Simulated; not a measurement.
# Zn4Ge: one candidate of a structure search

Where does this trial cell of Zn4Ge go when cell and atoms are let free?

Method: DFT PBE, scalar-relativistic, plane waves, PAW.

**1. Starting point**

Symmetry: Pm-3m, No. 221, cubic system. The conventional cell has a = 4.494 Å, b = 4.494 Å, c = 4.494 Å, α = 90.00°, β = 90.00°, γ = 90.00°. Around Zn (site symmetry 4/mmm) lie 2 Zn at 2.25 Å. Zn (site symmetry m-3m) has 6 Zn at 2.25 Å as nearest neighbours. Ge (site symmetry m-3m) is surrounded by 12 Zn at 3.18 Å.

As a file:

```cif
data_structure
_symmetry_space_group_name_H-M 'P 1'
_symmetry_Int_Tables_number 1
_cell_length_a 4.4939
_cell_length_b 4.4939
_cell_length_c 4.4939
_cell_angle_alpha 90.000
_cell_angle_beta 90.000
_cell_angle_gamma 90.000
_cell_volume 90.76
loop_
_atom_site_label
_atom_site_type_symbol
_atom_site_fract_x
_atom_site_fract_y
_atom_site_fract_z
_atom_site_occupancy
Zn1 Zn 0.00000 0.50000 0.50000 1
Zn2 Zn 0.50000 0.00000 0.50000 1
Zn3 Zn 0.50000 0.50000 0.00000 1
Zn4 Zn 0.50000 0.50000 0.50000 1
Ge1 Ge 0.00000 0.00000 0.00000 1
```

The cell is invented: random cell by space group and Wyckoff sites (Pm-3m, No. 221). The dimensions are guesses.

**2. A first look at the guess**

File input.yaml:

```yaml
crystal:
  lattice:
    - [4.49393016, 0.0, 0.0]
    - [0.0, 4.49393016, 0.0]
    - [0.0, 0.0, 4.49393016]
  atoms:
    - { symbol: Zn, position: [0.0, 0.5, 0.5] }
    - { symbol: Zn, position: [0.5, 0.0, 0.5] }
    - { symbol: Zn, position: [0.5, 0.5, 0.0] }
    - { symbol: Zn, position: [0.5, 0.5, 0.5] }
    - { symbol: Ge, position: [0.0, 0.0, 0.0] }
basis:
  ecutwfc: 420
kpoints:
  mp_grid: { grid: [4, 4, 4] }
hamiltonian:
  xc: pbe
scf:
  occupations: { method: gaussian, width: 0.1 }
  lower_state_search: "off"
output:
  forces: true
  stress: true
  eigenvalues: true
```

Launch:

```console
> dft run input.yaml --threads 1 --pin off --max-ram 2048MiB --backend cpu --events-out ev --progress --plain --runs-dir out
```

Log, shortened:

```text
Warning: RAYON_NUM_THREADS=1 ignored (pool sized by the plan → 1); use --threads N
[...]
Pseudopotentials: kind: paw
Pseudopotential: Zn, paw, valence charge 12, recommended cutoff 420 eV (normal), Zn.paw
Pseudopotential: Ge, paw, valence charge 14, recommended cutoff 420 eV (normal), Ge.paw
Functional definition: PBE
[...]
Crystal: 5 atoms, lattice volume = 90.757 Å³
Basis set: ecut = 420 eV, 1791 PW (Γ), exchange–correlation on 64×64×64 points (8 copies of the dense FFT grid, shifted against one another)
Bands: 38, of which v1, the nominal top of the filled ones, is band 31 counted from 1 (30 counted from 0)
Symmetry: 48 space group operations
Space group: Pm-3m (ITA 221), of the structure as read, at distance tolerance 4.5e-5 Å
[...]
SCF converged after 8 iterations
Free energy (F): -17568.178982 eV
[...]
E sigma→0 (E₀):  -17568.171487 eV
Entropy (-TS):   -0.014989 eV (-2.998 meV/atom)
Fermi energy:    9.154527 eV
[...]
--- Forces (eV/Å), atoms counted from 1 ---
  atom   1  Zn     0.00000000     0.00000000     0.00000000
  atom   2  Zn     0.00000000    -0.00000000     0.00000000
  atom   3  Zn     0.00000000    -0.00000000     0.00000000
  atom   4  Zn     0.00000000     0.00000000     0.00000000
  atom   5  Ge    -0.00000000    -0.00000000    -0.00000000
[...]
--- Stress (GPa, compression-positive) ---
        7.222682       0.000000       0.000000
       -0.000000       7.222682      -0.000000
        0.000000       0.000000       7.222682
  P = ⅓ Tr σ = 7.2227 GPa (72.227 kbar)
--- Band table (eV; the first three rows and the last of 10) ---
[...]
```

Run time: 2.4 s. Hardware: 1 thread of Arm Neoverse V1, shared host; peak memory 0.34 GiB.

Read-out: pressure 7.2 GPa, largest force 0.00 eV/Å, gap on this mesh none (metal). A cheap, loose relaxation comes first.

**3. A loose first relaxation**

input.yaml: that of step 2 with these lines changed.

```diff
@@ -24 +24,6 @@
   eigenvalues: true
+relax:
+  adjacent_minimum: "off"
+  f_tol: 0.04
+  max_steps: 70
+  cell: { stress_tol: 0.4 }
```

Launch:

```console
> dft run input.yaml --threads 1 --pin off --max-ram 2048MiB --backend cpu --events-out ev --progress --plain --runs-dir out
```

Log:

```text
Warning: RAYON_NUM_THREADS=1 ignored (pool sized by the plan → 1); use --threads N
Engine: dft, aarch64-unknown-linux-gnu
Pseudopotentials: kind: paw
Pseudopotential: Zn, paw, valence charge 12, recommended cutoff 420 eV (normal), Zn.paw
Pseudopotential: Ge, paw, valence charge 14, recommended cutoff 420 eV (normal), Ge.paw
Functional definition: PBE
  parameter kappa = 0.804
  parameter beta = 0.06672455060314922
  exchange = pbe_x(kappa = kappa, mu = beta*pi^2/3)
  correlation = pbe_c(beta = beta)
Crystal: 5 atoms, lattice volume = 90.757 Å³
Basis set: ecut = 420 eV, 1791 PW (Γ), exchange–correlation on 64×64×64 points (8 copies of the dense FFT grid, shifted against one another)
Bands: 38, of which v1, the nominal top of the filled ones, is band 31 counted from 1 (30 counted from 0)
Symmetry: 48 space group operations
Space group: Pm-3m (ITA 221), of the structure as read, at distance tolerance 4.5e-5 Å
k-points: 10 of 64
Non-local potential: Zn, projectors of the file, l = 0: 2, l = 1: 2, l = 2: 3, l = 3: 1
Non-local potential: Ge, projectors of the file, l = 0: 2, l = 1: 2, l = 2: 3, l = 3: 1
PAW form: soft (Blöchl's): semilocal exchange-correlation on the pseudo side does not see the compensation charge
PAW one-centre angular grid: Zn, 590 points (default); XC on 64 Gauss nodes
PAW one-centre angular grid: Ge, 590 points (default); XC on 64 Gauss nodes
Initial density: superposition of atomic densities (neutral atoms: chi_scale 0, normalization atom), corrected by the library's trained network
Initial wavefunctions: pseudopotential atomic-orbital guess
Functional: x = pbe(κ = 0.804, μ = 0.2195149727645171), c = pbe(β = 0.06672455060314922)
SCF iter   1: F=—  HF=-17568.179918 eV  |F-HF|=—  |Δ(HF+E_count)|=         —  Δρ=2.38e-3  dr2=2.80e-3  ethr=1.77e-3  ⟨swp⟩=7.2  Hψ=1728  notcnv=0  defer=2
preconditioner: auto → Resta (q_TF=auto, 2.560 Å⁻¹)  ε∞=6.4  [insulator: Δε(μ)=0.194 eV  Ē_g=13.259 eV  σ=0.100 eV  W_gap=0.81  n_scr=26 (ndim 8)  ℏωp=30.7 eV  f_vac=0.000  D(μ)=3.02/eV (n_scr^D=26)  ε∞_Penn≈6.4]
SCF iter   2: F=—  HF=-17568.179153 eV  |F-HF|=—  |Δ(HF+E_count)|=   7.66e-4  Δρ=5.71e-4  dr2=1.96e-4  ethr=4.51e-6  ⟨swp⟩=2.0  Hψ=678  notcnv=0  defer=2
SCF iter   3: F=—  HF=-17568.179019 eV  |F-HF|=—  |Δ(HF+E_count)|=   1.34e-4  Δρ=5.62e-4  dr2=1.55e-4  ethr=3.16e-7  ⟨swp⟩=2.0  Hψ=678  notcnv=0  defer=2
SCF iter   4: F=—  HF=-17568.179007 eV  |F-HF|=—  |Δ(HF+E_count)|=   1.17e-5  Δρ=1.21e-4  dr2=1.33e-5  ethr=2.50e-7  ⟨swp⟩=2.0  Hψ=596  notcnv=0  defer=2
SCF iter   5: F=—  HF=-17568.178981 eV  |F-HF|=—  |Δ(HF+E_count)|=   2.56e-5  Δρ=8.17e-5  dr2=5.65e-6  ethr=2.15e-8  ⟨swp⟩=2.0  Hψ=636  notcnv=0  defer=2
SCF iter   6: F=—  HF=-17568.178982 eV  |F-HF|=—  |Δ(HF+E_count)|=   5.16e-7  Δρ=3.80e-5  dr2=9.09e-7  ethr=9.11e-9  ⟨swp⟩=2.0  Hψ=675  notcnv=0  defer=2
SCF iter   7: F=—  HF=-17568.178982 eV  |F-HF|=—  |Δ(HF+E_count)|=   1.31e-7  Δρ=1.86e-5  dr2=2.76e-7  ethr=1.47e-9  ⟨swp⟩=2.0  Hψ=669  notcnv=0  defer=2
SCF iter   8: F=-17568.178982 eV  HF=-17568.178982 eV  |F-HF|=5.73e-9  |Δ(HF+E_count)|=   1.04e-7  Δρ=6.12e-6  dr2=3.03e-8  ethr=1.61e-10  ⟨swp⟩=7.7  Hψ=1631  notcnv=0
SCF 1 converged in 8 iterations: F = -17568.178982 eV  dr2 = 3.03e-8
relax step   1: F+E_penalty+E_count = -17568.17898166 eV  Δ(F+E_penalty+E_count) = +0.000e0 eV  max|allowed force component| = 4.270e-29 eV/Å  Δτ_max = 0.0000 Å  P = +7.223 GPa  Ω = 90.757 Å³  (8 SCF iters, dr2 threshold 1.00e-7 eV, accepted)
Crystal: 5 atoms, lattice volume = 96.201 Å³
Basis set: ecut = 420 eV, 1863 PW (Γ), exchange–correlation on 64×64×64 points (8 copies of the dense FFT grid, shifted against one another)
Initial density: handed on by an earlier stage of this run
Initial wavefunctions: those handed on with the density
iter 1 solved again at ethr=3.32e-5 eV; its pass at ethr=3.10e-3 eV (dr2=2.06e-2 eV) is discarded
SCF iter   1: F=—  HF=-17568.354448 eV  |F-HF|=—  |Δ(HF+E_count)|=         —  Δρ=5.12e-3  dr2=2.18e-2  ethr=3.32e-5  ⟨swp⟩=2.1  Hψ=1990  notcnv=0
preconditioner: auto → Kerker (q_TF=auto, 2.536 Å⁻¹)  [metal: Δε(μ)=0.050 eV  Ē_g=13.042 eV  σ=0.100 eV  W_gap=0.28  n_scr=26 (ndim 8)  ℏωp=29.8 eV  f_vac=0.000  D(μ)=5.50/eV (n_scr^D=56)]
SCF iter   2: F=—  HF=-17568.349750 eV  |F-HF|=—  |Δ(HF+E_count)|=   4.70e-3  Δρ=1.51e-3  dr2=4.46e-3  ethr=3.32e-5  ⟨swp⟩=2.0  Hψ=569  notcnv=0
SCF iter   3: F=—  HF=-17568.348515 eV  |F-HF|=—  |Δ(HF+E_count)|=   1.23e-3  Δρ=1.33e-3  dr2=1.60e-3  ethr=7.19e-6  ⟨swp⟩=2.1  Hψ=616  notcnv=0
SCF iter   4: F=—  HF=-17568.348084 eV  |F-HF|=—  |Δ(HF+E_count)|=   4.32e-4  Δρ=3.97e-4  dr2=1.14e-4  ethr=2.57e-6  ⟨swp⟩=2.4  Hψ=593  notcnv=0
SCF iter   5: F=—  HF=-17568.348112 eV  |F-HF|=—  |Δ(HF+E_count)|=   2.87e-5  Δρ=2.82e-4  dr2=4.05e-5  ethr=1.84e-7  ⟨swp⟩=2.0  Hψ=686  notcnv=0
SCF iter   6: F=—  HF=-17568.348098 eV  |F-HF|=—  |Δ(HF+E_count)|=   1.43e-5  Δρ=6.49e-5  dr2=4.16e-6  ethr=6.53e-8  ⟨swp⟩=2.0  Hψ=622  notcnv=0
SCF iter   7: F=—  HF=-17568.348097 eV  |F-HF|=—  |Δ(HF+E_count)|=   7.29e-7  Δρ=3.84e-5  dr2=1.35e-6  ethr=6.71e-9  ⟨swp⟩=2.0  Hψ=695  notcnv=0
SCF iter   8: F=-17568.348098 eV  HF=-17568.348098 eV  |F-HF|=3.45e-8  |Δ(HF+E_count)|=   5.08e-7  Δρ=1.84e-5  dr2=3.39e-7  ethr=8.06e-10  ⟨swp⟩=5.1  Hψ=1557  notcnv=0
SCF 2 converged in 8 iterations: F = -17568.348098 eV  dr2 = 3.39e-7
relax step   2: F+E_penalty+E_count = -17568.34809792 eV  Δ(F+E_penalty+E_count) = -1.691e-1 eV  max|allowed force component| = 5.206e-30 eV/Å  Δτ_max = 0.0000 Å  P = +3.192 GPa  Ω = 96.201 Å³  energy of the carried Pulay correction = -2.699e-3 eV  (8 SCF iters, dr2 threshold 5.00e-7 eV, accepted)
Crystal: 5 atoms, lattice volume = 100.996 Å³
Basis set: ecut = 420 eV, 1935 PW (Γ), exchange–correlation on 64×64×64 points (8 copies of the dense FFT grid, shifted against one another)
iter 1 solved again at ethr=2.76e-5 eV; its pass at ethr=3.10e-3 eV (dr2=1.71e-2 eV) is discarded
SCF iter   1: F=—  HF=-17568.409211 eV  |F-HF|=—  |Δ(HF+E_count)|=         —  Δρ=4.48e-3  dr2=1.85e-2  ethr=2.76e-5  ⟨swp⟩=2.0  Hψ=2042  notcnv=0
preconditioner: auto → Kerker (q_TF=auto, 2.515 Å⁻¹)  [metal: Δε(μ)=0.023 eV  Ē_g=12.822 eV  σ=0.100 eV  W_gap=0.13  n_scr=26 (ndim 8)  ℏωp=29.1 eV  f_vac=0.000  D(μ)=5.59/eV (n_scr^D=56)]
SCF iter   2: F=—  HF=-17568.405439 eV  |F-HF|=—  |Δ(HF+E_count)|=   3.77e-3  Δρ=1.47e-3  dr2=4.22e-3  ethr=2.76e-5  ⟨swp⟩=2.0  Hψ=571  notcnv=0
SCF iter   3: F=—  HF=-17568.404450 eV  |F-HF|=—  |Δ(HF+E_count)|=   9.89e-4  Δρ=1.22e-3  dr2=1.43e-3  ethr=6.81e-6  ⟨swp⟩=2.1  Hψ=611  notcnv=0
SCF iter   4: F=—  HF=-17568.404082 eV  |F-HF|=—  |Δ(HF+E_count)|=   3.68e-4  Δρ=3.59e-4  dr2=1.16e-4  ethr=2.30e-6  ⟨swp⟩=2.3  Hψ=596  notcnv=0
SCF iter   5: F=—  HF=-17568.404135 eV  |F-HF|=—  |Δ(HF+E_count)|=   5.28e-5  Δρ=2.89e-4  dr2=4.52e-5  ethr=1.87e-7  ⟨swp⟩=2.0  Hψ=686  notcnv=0
SCF iter   6: F=—  HF=-17568.404113 eV  |F-HF|=—  |Δ(HF+E_count)|=   2.19e-5  Δρ=6.04e-5  dr2=4.53e-6  ethr=7.29e-8  ⟨swp⟩=2.3  Hψ=724  notcnv=0
SCF iter   7: F=—  HF=-17568.404113 eV  |F-HF|=—  |Δ(HF+E_count)|=   4.42e-8  Δρ=3.17e-5  dr2=1.17e-6  ethr=7.31e-9  ⟨swp⟩=2.0  Hψ=688  notcnv=0
SCF iter   8: F=-17568.404114 eV  HF=-17568.404114 eV  |F-HF|=2.08e-8  |Δ(HF+E_count)|=   4.48e-7  Δρ=1.65e-5  dr2=2.94e-7  ethr=8.06e-10  ⟨swp⟩=6.2  Hψ=1668  notcnv=0
SCF 3 converged in 8 iterations: F = -17568.404114 eV  dr2 = 2.94e-7
relax step   3: F+E_penalty+E_count = -17568.40411354 eV  Δ(F+E_penalty+E_count) = -5.602e-2 eV  max|allowed force component| = 8.020e-30 eV/Å  Δτ_max = 0.0000 Å  P = +0.818 GPa  Ω = 100.996 Å³  energy of the carried Pulay correction = -4.949e-3 eV  (8 SCF iters, dr2 threshold 5.00e-7 eV, accepted)
Crystal: 5 atoms, lattice volume = 103.198 Å³
Basis set: ecut = 420 eV, 2007 PW (Γ), exchange–correlation on 64×64×64 points (8 copies of the dense FFT grid, shifted against one another)
iter 1 solved again at ethr=5.19e-6 eV; its pass at ethr=3.10e-3 eV (dr2=3.22e-3 eV) is discarded
SCF iter   1: F=—  HF=-17568.408707 eV  |F-HF|=—  |Δ(HF+E_count)|=         —  Δρ=1.79e-3  dr2=3.27e-3  ethr=5.19e-6  ⟨swp⟩=1.9  Hψ=1765  notcnv=0
preconditioner: auto → Kerker (q_TF=auto, 2.506 Å⁻¹)  [metal: Δε(μ)=0.049 eV  Ē_g=12.710 eV  σ=0.100 eV  W_gap=0.27  n_scr=26 (ndim 8)  ℏωp=28.8 eV  f_vac=0.000  D(μ)=5.38/eV (n_scr^D=56)]
SCF iter   2: F=—  HF=-17568.408074 eV  |F-HF|=—  |Δ(HF+E_count)|=   6.33e-4  Δρ=5.64e-4  dr2=7.13e-4  ethr=5.19e-6  ⟨swp⟩=2.2  Hψ=590  notcnv=0
SCF iter   3: F=—  HF=-17568.407913 eV  |F-HF|=—  |Δ(HF+E_count)|=   1.61e-4  Δρ=4.82e-4  dr2=2.12e-4  ethr=1.15e-6  ⟨swp⟩=2.0  Hψ=628  notcnv=0
SCF iter   4: F=—  HF=-17568.407866 eV  |F-HF|=—  |Δ(HF+E_count)|=   4.72e-5  Δρ=1.37e-4  dr2=1.83e-5  ethr=3.42e-7  ⟨swp⟩=2.1  Hψ=590  notcnv=0
SCF iter   5: F=—  HF=-17568.407872 eV  |F-HF|=—  |Δ(HF+E_count)|=   6.70e-6  Δρ=1.05e-4  dr2=6.06e-6  ethr=2.95e-8  ⟨swp⟩=2.0  Hψ=695  notcnv=0
SCF iter   6: F=—  HF=-17568.407870 eV  |F-HF|=—  |Δ(HF+E_count)|=   2.42e-6  Δρ=2.84e-5  dr2=8.46e-7  ethr=9.78e-9  ⟨swp⟩=2.0  Hψ=684  notcnv=0
SCF iter   7: F=-17568.407870 eV  HF=-17568.407870 eV  |F-HF|=8.53e-9  |Δ(HF+E_count)|=   1.52e-7  Δρ=1.23e-5  dr2=1.97e-7  ethr=8.06e-10  ⟨swp⟩=6.2  Hψ=1771  notcnv=0
SCF 4 converged in 7 iterations: F = -17568.407870 eV  dr2 = 1.97e-7
relax step   4: F+E_penalty+E_count = -17568.40786987 eV  Δ(F+E_penalty+E_count) = -3.756e-3 eV  max|allowed force component| = 1.178e-29 eV/Å  Δτ_max = 0.0000 Å  P = -0.118 GPa  Ω = 103.198 Å³  energy of the carried Pulay correction = -5.945e-3 eV  (7 SCF iters, dr2 threshold 5.00e-7 eV, accepted)
Initial wavefunctions: pseudopotential atomic-orbital guess (no wavefunctions were taken with the density)
iter 1 solved again at ethr=2.15e-7 eV; its pass at ethr=3.10e-3 eV (dr2=1.33e-4 eV) is discarded
SCF iter   1: F=—  HF=-17568.384943 eV  |F-HF|=—  |Δ(HF+E_count)|=         —  Δρ=1.77e-3  dr2=1.18e-4  ethr=2.15e-7  ⟨swp⟩=2.7  Hψ=2560  notcnv=0
preconditioner: auto → Kerker (q_TF=auto, 2.506 Å⁻¹)  [metal: Δε(μ)=0.035 eV  Ē_g=12.693 eV  σ=0.100 eV  W_gap=0.19  n_scr=26 (ndim 8)  ℏωp=28.8 eV  f_vac=0.000  D(μ)=5.56/eV (n_scr^D=56)]
SCF iter   2: F=—  HF=-17568.407067 eV  |F-HF|=—  |Δ(HF+E_count)|=   2.21e-2  Δρ=9.12e-4  dr2=3.50e-5  ethr=1.90e-7  ⟨swp⟩=2.0  Hψ=645  notcnv=0
SCF iter   3: F=—  HF=-17568.413918 eV  |F-HF|=—  |Δ(HF+E_count)|=   6.85e-3  Δρ=1.92e-4  dr2=3.49e-6  ethr=5.64e-8  ⟨swp⟩=2.0  Hψ=646  notcnv=0
SCF iter   4: F=—  HF=-17568.414187 eV  |F-HF|=—  |Δ(HF+E_count)|=   2.69e-4  Δρ=5.41e-5  dr2=9.73e-7  ethr=5.62e-9  ⟨swp⟩=2.0  Hψ=645  notcnv=0
SCF iter   5: F=—  HF=-17568.414200 eV  |F-HF|=—  |Δ(HF+E_count)|=   1.29e-5  Δρ=1.42e-5  dr2=1.83e-7  ethr=1.57e-9  ⟨swp⟩=2.0  Hψ=585  notcnv=0
SCF iter   6: F=—  HF=-17568.414201 eV  |F-HF|=—  |Δ(HF+E_count)|=   7.18e-7  Δρ=8.23e-6  dr2=5.84e-8  ethr=2.95e-10  ⟨swp⟩=2.0  Hψ=640  notcnv=0
SCF iter   7: F=—  HF=-17568.414201 eV  |F-HF|=—  |Δ(HF+E_count)|=   2.89e-8  Δρ=4.72e-6  dr2=2.13e-8  ethr=9.42e-11  ⟨swp⟩=2.0  Hψ=603  notcnv=0
SCF iter   8: F=-17568.414201 eV  HF=-17568.414201 eV  |F-HF|=1.55e-8  |Δ(HF+E_count)|=   8.03e-8  Δρ=2.02e-6  dr2=2.31e-9  ethr=5.16e-12  ⟨swp⟩=3.2  Hψ=1615  notcnv=0
SCF 5 converged in 8 iterations: F = -17568.414201 eV  dr2 = 2.31e-9
relax step   5: F+E_penalty+E_count = -17568.41420098 eV  Δ(F+E_penalty+E_count) = -6.331e-3 eV  max|allowed force component| = 1.057e-29 eV/Å  Δτ_max = 0.0000 Å  P = -0.090 GPa  Ω = 103.198 Å³  stress off target by 8.99e-2 GPa  SCF on the basis re-selected at this cell (its energy is not comparable with the rows above)  (8 SCF iters)
basis re-selected at this cell: Δ(F+E_penalty+E_count) = -6.331e-3 eV, ΔP = +0.028 GPa vs the last step (what re-selecting the basis moved, of the pressure what is left beyond the Pulay correction that the steps carried, after the strain that the cell walked since its last selection, with what the two solves' SCF thresholds leave and, on support functions, any second-order correction that the steps lacked; it is no measure of the basis error at this ecutwfc). This SCF's stress stands 8.99e-2 GPa from its target on what of the cell is left free (relax.cell.stress_tol is 4.00e-1 GPa) and its largest allowed force component is 1.06e-29 eV/Å (relax.f_tol is 4.00e-2 eV/Å): within both
SCF converged after 8 iterations
Free energy (F): -17568.414201 eV
Harris-Foulkes:  -17568.414201 eV  (|F-HF|=1.55e-8)
Internal energy: -17568.386448 eV  (E = F + TS)
E sigma→0 (E₀):  -17568.400325 eV
Entropy (-TS):   -0.027753 eV (-5.551 meV/atom)
Fermi energy:    7.559666 eV
--- Per-component energies (eV) ---
  E_band       = -122.286420
  E_kinetic    = 629.114359
  E_local      = -9612.752703  (includes V_loc(G=0)·N_el)
  E_nonlocal   = 2855.755881
  E_hartree    = 4072.060012
  E_xc         = -622.653613
  E_vxc        = -269.465667  (∫ρ·V_xc dr)
  E_paw        = -9313.062492  (= ΣΔE_a)
  E_vpaw       = -1869.057333  (= ΣTr[D̂ρ^β])
  E_aug_tail   = -0.001076  (compensation charges beyond the density's cutoff)
  E_ewald      = -5576.846817
  E_smearing   = -0.027753  (= −TS)
  E_closure    = 0.000000  (closes the sum)
  Σ components = -17568.414201   (vs F -17568.414201, Δ=0.00e0)
--- Forces (eV/Å), atoms counted from 1 ---
  atom   1  Zn     0.00000000    -0.00000000     0.00000000
  atom   2  Zn    -0.00000000    -0.00000000    -0.00000000
  atom   3  Zn     0.00000000     0.00000000     0.00000000
  atom   4  Zn     0.00000000    -0.00000000    -0.00000000
  atom   5  Ge    -0.00000000     0.00000000     0.00000000
  max |Σ_I F_I| component: 2.08e-29 eV/Å
--- Stress (GPa, compression-positive) ---
       -0.089878       0.000000      -0.000000
       -0.000000      -0.089878       0.000000
       -0.000000       0.000000      -0.089878
  P = ⅓ Tr σ = -0.0899 GPa (-0.899 kbar)
--- Band table (eV; the first three rows and the last of 10) ---
  k-point 0: bands = ["-17.4569", "-17.4569", "-17.4564", "-17.4564", "-17.4564", "-2.1253", "-1.1297", "-1.1297", "-0.7139", "-0.7139", "-0.7139", "-0.5836", "0.4117", "0.4117", "0.5496", "0.5496", "0.5496", "0.6518", "0.6518", "0.6518", "0.6933", "0.7492", "0.7492", "0.7492", "1.0771", "1.0771", "2.6708", "5.4595", "5.4595", "5.4595", "7.1986", "7.1986", "9.6012", "9.6012", "9.6012", "12.4307", "13.1471", "13.1471"]
  k-point 1: bands = ["-17.4569", "-17.4565", "-17.4565", "-17.4565", "-17.4564", "-1.7682", "-1.1259", "-1.0035", "-0.7083", "-0.6380", "-0.6380", "-0.4910", "0.4125", "0.4542", "0.5337", "0.5337", "0.5441", "0.5471", "0.5471", "0.6518", "0.6657", "0.7169", "0.7169", "0.7492", "0.8549", "1.0749", "1.8322", "4.5648", "5.9618", "5.9618", "7.4564", "8.3156", "8.9168", "8.9168", "9.7656", "11.3468", "12.5809", "12.5809"]
  k-point 2: bands = ["-17.4568", "-17.4565", "-17.4565", "-17.4564", "-17.4562", "-1.2004", "-1.1222", "-0.9073", "-0.7026", "-0.5444", "-0.5444", "-0.1382", "0.2220", "0.3969", "0.3969", "0.4008", "0.5169", "0.5271", "0.5271", "0.5386", "0.6178", "0.6519", "0.7074", "0.7074", "0.7493", "0.9764", "1.0728", "4.4011", "7.1445", "7.1445", "7.4425", "7.4425", "7.5404", "7.8502", "10.1627", "12.8253", "13.4636", "13.4636"]
  k-point 9: bands = ["-17.4568", "-17.4568", "-17.4568", "-17.4558", "-17.4558", "-0.5688", "-0.4583", "-0.4583", "-0.3247", "-0.3247", "-0.3247", "0.0084", "0.0084", "0.0084", "0.4145", "0.4145", "0.4145", "0.4219", "0.4219", "0.4219", "0.5990", "0.5990", "0.6614", "0.6614", "0.6614", "1.1118", "2.0937", "4.1552", "4.1552", "4.1552", "5.1286", "5.1286", "5.1286", "13.9535", "13.9535", "13.9535", "16.4825", "16.4825"]
--- Relaxed structure (4 steps of the walk, 4 accepted, 1 SCFs on fresh bases) ---
  F+E_penalty+E_count = -17568.41420098 eV   max|allowed force component| = 1.057e-29 eV/Å   (the final SCF, on the basis selected at the relaxed cell)
  cell:  # Å, volume = 103.1979 Å³
    - [4.690547998718215, 2.246918268451775e-34, -1.2839532962581574e-34]
    - [1.5086451231033347e-33, 4.690547998718215, -2.5679065925163148e-34]
    - [8.9876730738071e-34, -1.2839532962581574e-34, 4.690547998718215]
  atoms:
    - { symbol: Zn, position: [-6.857000000679555e-35, 0.5, 0.5] }
    - { symbol: Zn, position: [0.5, -1.1606901042809334e-35, 0.5] }
    - { symbol: Zn, position: [0.5, 0.5, -9.999791667634901e-36] }
    - { symbol: Zn, position: [0.5, 0.5, 0.5] }
    - { symbol: Ge, position: [-2.971366666959517e-34, 1.238813476690338e-35, 1.8571041668524225e-35] }
```

It took 14 s on 1 thread of Arm Neoverse V1, shared host; peak memory 0.36 GiB.

The steps of the relaxation:

```csv
step,E - E(step 1) (eV/cell),largest force component (eV/Å),pressure (GPa),volume (Å³)
1,0.0000,0.0000,7.22,90.76
2,-0.1691,0.0000,3.19,96.20
3,-0.2251,0.0000,0.82,101.00
4,-0.2289,0.0000,-0.12,103.20
5,-0.2352,0.0000,-0.09,103.20
```

Step 1 is the start. Step 5 repeats the geometry before it on a plane-wave basis chosen anew for that cell, so its energy need not be comparable with the rows above.

|  | before | after | change |
| --- | --- | --- | --- |
| a (Å) | 4.494 | 4.691 | +4.4 % |
| b (Å) | 4.494 | 4.691 | +4.4 % |
| c (Å) | 4.494 | 4.691 | +4.4 % |
| volume (Å³/atom) | 18.15 | 20.64 | +13.7 % |
| shortest distance (Å) | 2.247 | 2.345 | +4.4 % |
| space group (0.01 Å) | Pm-3m | Pm-3m | same |

Forces and stress were held to the start's 48 operations: a distortion of lower symmetry was not tested.

(Continued in part 2 of 2.)
